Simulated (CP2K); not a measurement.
**SnHF2 (SMILES [F][SnH][F]): PM6**

What is the energy change on altering one bond length of SnHF2 at PM6? 

Program for the calculation: CP2K 2026.2.

4 further runs of the same task are left out: 1 that didn't finish, 3 set aside as unsound or not needed.

## Step 1: The structure to begin with

SnHF2: 4 atoms, total charge 0, spin state doublet. SMILES: `[F][SnH][F]`. The shape comes from a force field and isn't a relaxed structure.

Bond lengths: F1–Sn2 2.006 Å, Sn2–F3 1.934 Å, Sn2–H4 1.749 Å. Angles: F1–Sn2–F3 110.2°, F1–Sn2–H4 107.8°, F3–Sn2–H4 107.7°.

## Step 2: Energy and forces at PM6

File molecule.xyz:

```xyz
4

F      0.674300    -1.360000     1.100000
Sn    -0.462600    -0.018600     0.133500
F      0.295500     1.751800     0.311800
H     -0.451700    -0.433500    -1.565500
```

File mol.inp:

```
&GLOBAL
  PROJECT_NAME mol
  RUN_TYPE ENERGY_FORCE
  PRINT_LEVEL MEDIUM
&END

&FORCE_EVAL
  METHOD Quickstep
  &DFT
    MULTIPLICITY 2
    UKS T
    &QS
      METHOD PM6
      EPS_DEFAULT 1.0E-10
      &SE
        &COULOMB
          CUTOFF [angstrom] 50
          RC_RANGE [angstrom] 0
        &END
        &EXCHANGE
          CUTOFF [angstrom] 50
          RC_RANGE [angstrom] 0
        &END
      &END
    &END
    &POISSON
      PERIODIC NONE
      POISSON_SOLVER ANALYTIC
    &END
    &SCF
      SCF_GUESS ATOMIC
      EPS_SCF 1.0E-07
      MAX_SCF 150
      ADDED_MOS 8
      &DIAGONALIZATION
        ALGORITHM STANDARD
      &END
      &MIXING
        METHOD DIRECT_P_MIXING
        ALPHA 0.4
      &END
    &END
    &PRINT
      &MOMENTS
        PERIODIC F
        REFERENCE COM
        MAX_MOMENT 1
      &END
      &MO ON
        ENERGIES T
        OCCUPATION_NUMBERS T
        NDIGITS 6
        &EACH
          QS_SCF 0
        &END
        ADD_LAST NUMERIC
      &END
      &HIRSHFELD OFF
      &END
    &END
  &END
  &SUBSYS
    &CELL
      ABC 11.1 13.1 12.7
      PERIODIC NONE
    &END
    &TOPOLOGY
      COORD_FILE_NAME molecule.xyz
      COORD_FILE_FORMAT XYZ
      &CENTER_COORDINATES
      &END
    &END
  &END
  &PRINT
    &FORCES ON
    &END
  &END
&END
```

Run with:

```bash
$ OMP_NUM_THREADS=1 cp2k.psmp -i mol.inp -o mol.out
```

What it wrote:

```text
CP2K| version string:                                       CP2K version 2026.2
[...]
 GLOBAL| Method name                                                        CP2K
[...]
 GLOBAL| Run type                                                   ENERGY_FORCE
[...]
 *** WARNING in qs_environment.F:2191 :: More ADDED_MOs requested for beta ***
 *** spin than available.                                                  ***
 *** WARNING in qs_environment.F:2210 :: More added MOs requested than     ***
 *** available. The full set of unoccupied MOs will be used. Use           ***
 *** 'ADDED_MOS -1' to always use all available MOs and to get rid of this ***
[...]
                             - Atoms:                                          4
[...]
                             - Spherical basis functions:                     13
[...]
 Number of electrons:                                                         10
[...]
     1 P_Mix/Diag. 0.40E+00    0.0     0.47941181       -35.6786705111 -3.57E+01
[...]
    27 DIIS/Diag.  0.10E-06    0.0     0.00000010       -37.8431516057 -9.24E-14
  *** SCF run converged in    27 steps ***
  Core-core repulsion energy [eV]:                            632.81340392280856
  Core Hamiltonian energy [eV]:                             -1760.12903472723769
  Two-electron integral energy [eV]:                          195.10221223918356
  Electronic energy [eV]:                                   -1662.57792860764607
  Total energy [eV]:                                        -1029.76452468483740
  Atomic reference energy [eV]:                              1025.93007968645952
  Heat of formation [kcal/mol]:                               -88.42440929973151
[...]
 SE_DIPOLE| Moment [Debye]          3.46078515       0.60374035       2.18505852
 SE_DIPOLE| Derivative [a.u.]       0.00000000       0.00000000       0.00000000
 ENERGY| Total FORCE_EVAL ( QS ) energy [hartree]            -37.843151605710332
 FORCES| Atomic forces [hartree/bohr]
 FORCES|   Atom     x               y               z               |f|
 FORCES|      1 -2.30633187E-03  6.40549709E-03 -3.11073110E-03   7.48506564E-03
 FORCES|      2 -9.39653347E-03 -3.09513510E-02 -1.64810720E-02   3.63029848E-02
 FORCES|      3  1.13634237E-02  2.07718496E-02  3.40383795E-03   2.39203521E-02
 FORCES|      4  3.39441671E-04  3.77400435E-03  1.61879652E-02   1.66255390E-02
 FORCES| Sum    -2.22044605E-16 -2.77555756E-16  9.71445147E-17
 FORCES| Total atomic force                                       3.68480747E-16
[...]
```

It took 0.31 s on 1 thread of Arm Neoverse V1, shared host.

## Step 3: The distorted shape at the same level

File molecule.xyz:

```xyz
4

F      0.675390    -1.401482     0.930135
Sn    -0.461510    -0.060082    -0.036365
F      0.296590     1.710318     0.141935
H     -0.451700    -0.433500    -1.565500
```

File run.inp:

```
&GLOBAL
  PROJECT_NAME run
  RUN_TYPE ENERGY_FORCE
  PRINT_LEVEL MEDIUM
&END

&FORCE_EVAL
  METHOD Quickstep
  &DFT
    MULTIPLICITY 2
    UKS T
    # Quickstep
    &QS
      METHOD PM6
      EPS_DEFAULT 1.0E-10
      &SE
        &COULOMB
          CUTOFF [angstrom] 50
          RC_RANGE [angstrom] 0
        &END
        &EXCHANGE
          CUTOFF [angstrom] 50
          RC_RANGE [angstrom] 0
        &END
      &END
    &END
    &POISSON
      PERIODIC NONE
      POISSON_SOLVER ANALYTIC
    &END
    # SCF settings
    &SCF
      SCF_GUESS ATOMIC
      EPS_SCF 1.0E-07
      MAX_SCF 150
      ADDED_MOS 8
      &DIAGONALIZATION
        ALGORITHM STANDARD
      &END
      &MIXING
        METHOD DIRECT_P_MIXING
        ALPHA 0.4
      &END
    &END
    # extra output
    &PRINT
      &MOMENTS
        PERIODIC F
        REFERENCE COM
        MAX_MOMENT 1
      &END
      &MO ON
        ENERGIES T
        OCCUPATION_NUMBERS T
        NDIGITS 6
        &EACH
          QS_SCF 0
        &END
        ADD_LAST NUMERIC
      &END
      &HIRSHFELD OFF
      &END
    &END
  &END
  &SUBSYS
    &CELL
      ABC 11.1 13.1 12.5
      PERIODIC NONE
    &END
    &TOPOLOGY
      COORD_FILE_NAME molecule.xyz
      COORD_FILE_FORMAT XYZ
      &CENTER_COORDINATES
      &END
    &END
  &END
  &PRINT
    &FORCES ON
    &END
  &END
&END
```

Run with:

```bash
$ OMP_NUM_THREADS=1 cp2k.psmp -i run.inp > run.out 2>&1
```

What it wrote:

```text
CP2K| version string:                                       CP2K version 2026.2
[...]
 GLOBAL| Method name                                                        CP2K
[...]
 GLOBAL| Run type                                                   ENERGY_FORCE
[...]
 *** WARNING in qs_environment.F:2191 :: More ADDED_MOs requested for beta ***
 *** spin than available.                                                  ***
 *** WARNING in qs_environment.F:2210 :: More added MOs requested than     ***
 *** available. The full set of unoccupied MOs will be used. Use           ***
 *** 'ADDED_MOS -1' to always use all available MOs and to get rid of this ***
[...]
                             - Atoms:                                          4
[...]
                             - Spherical basis functions:                     13
[...]
 Number of electrons:                                                         10
[...]
     1 P_Mix/Diag. 0.40E+00    0.0     0.47091121       -35.6210749988 -3.56E+01
[...]
    25 DIIS/Diag.  0.49E-07    0.0     0.00000003       -37.8365679217 -5.68E-14
  *** SCF run converged in    25 steps ***
  Core-core repulsion energy [eV]:                            638.65819349767423
  Core Hamiltonian energy [eV]:                             -1761.54180875523753
  Two-electron integral energy [eV]:                          186.59648344954684
  Electronic energy [eV]:                                   -1668.24356703046419
  Total energy [eV]:                                        -1029.58537353278984
  Atomic reference energy [eV]:                              1025.93007968645952
  Heat of formation [kcal/mol]:                               -84.29308526147643
[...]
 SE_DIPOLE| Moment [Debye]          3.57363415       0.64505700       2.29488369
 SE_DIPOLE| Derivative [a.u.]       0.00000000       0.00000000       0.00000000
 ENERGY| Total FORCE_EVAL ( QS ) energy [hartree]            -37.836567921727443
 FORCES| Atomic forces [hartree/bohr]
 FORCES|   Atom     x               y               z               |f|
 FORCES|      1 -2.33575321E-03  6.00495765E-03 -2.97811855E-03   7.09820045E-03
 FORCES|      2 -9.73629571E-03 -1.01353243E-02  6.85777885E-02   7.00030951E-02
 FORCES|      3  1.12750888E-02  2.12877918E-02  3.42588865E-03   2.43317574E-02
 FORCES|      4  7.96960146E-04 -1.71574251E-02 -6.90255586E-02   7.11304444E-02
 FORCES| Sum     1.66533454E-16  7.49400542E-16 -2.77555756E-17
 FORCES| Total atomic force                                       7.68182879E-16
[...]
```

It took 0.31 s on 1 thread of Arm Neoverse V1, shared host.

## Step 4: Outcome

At PM6:

| quantity | value |
| --- | --- |
| first shape: total energy | -37.84315 Eh |
| first shape: dipole moment | 4.14 D |
| first shape: HOMO energy (highest over α and β) | -8.59 eV |
| first shape: LUMO energy (lowest over α and β) | -2.23 eV |
| first shape: heat of formation at this unrelaxed shape | -88.4 kcal/mol |
| first shape: largest force on an atom | 1.867 eV/Å |
| distorted shape: total energy | -37.83657 Eh |
| distorted shape: dipole moment | 4.30 D |
| distorted shape: HOMO energy (highest over α and β) | -8.50 eV |
| distorted shape: LUMO energy (lowest over α and β) | -2.12 eV |
| distorted shape: heat of formation at this unrelaxed shape | -84.3 kcal/mol |
| distorted shape: largest force on an atom | 3.658 eV/Å |
| energy change with the Sn2–H4 bond shortened from 1.749 to 1.574 Å | 0.179 eV |

In words: With the Sn2–H4 bond shortened from 1.749 to 1.574 Å the energy rises by 0.18 eV (4.1 kcal/mol). The first shape isn't relaxed at this level, so the change isn't measured from a minimum. The largest force (first shape) is 1.87 eV/Å: the shape isn't a stationary point for this species at this level.
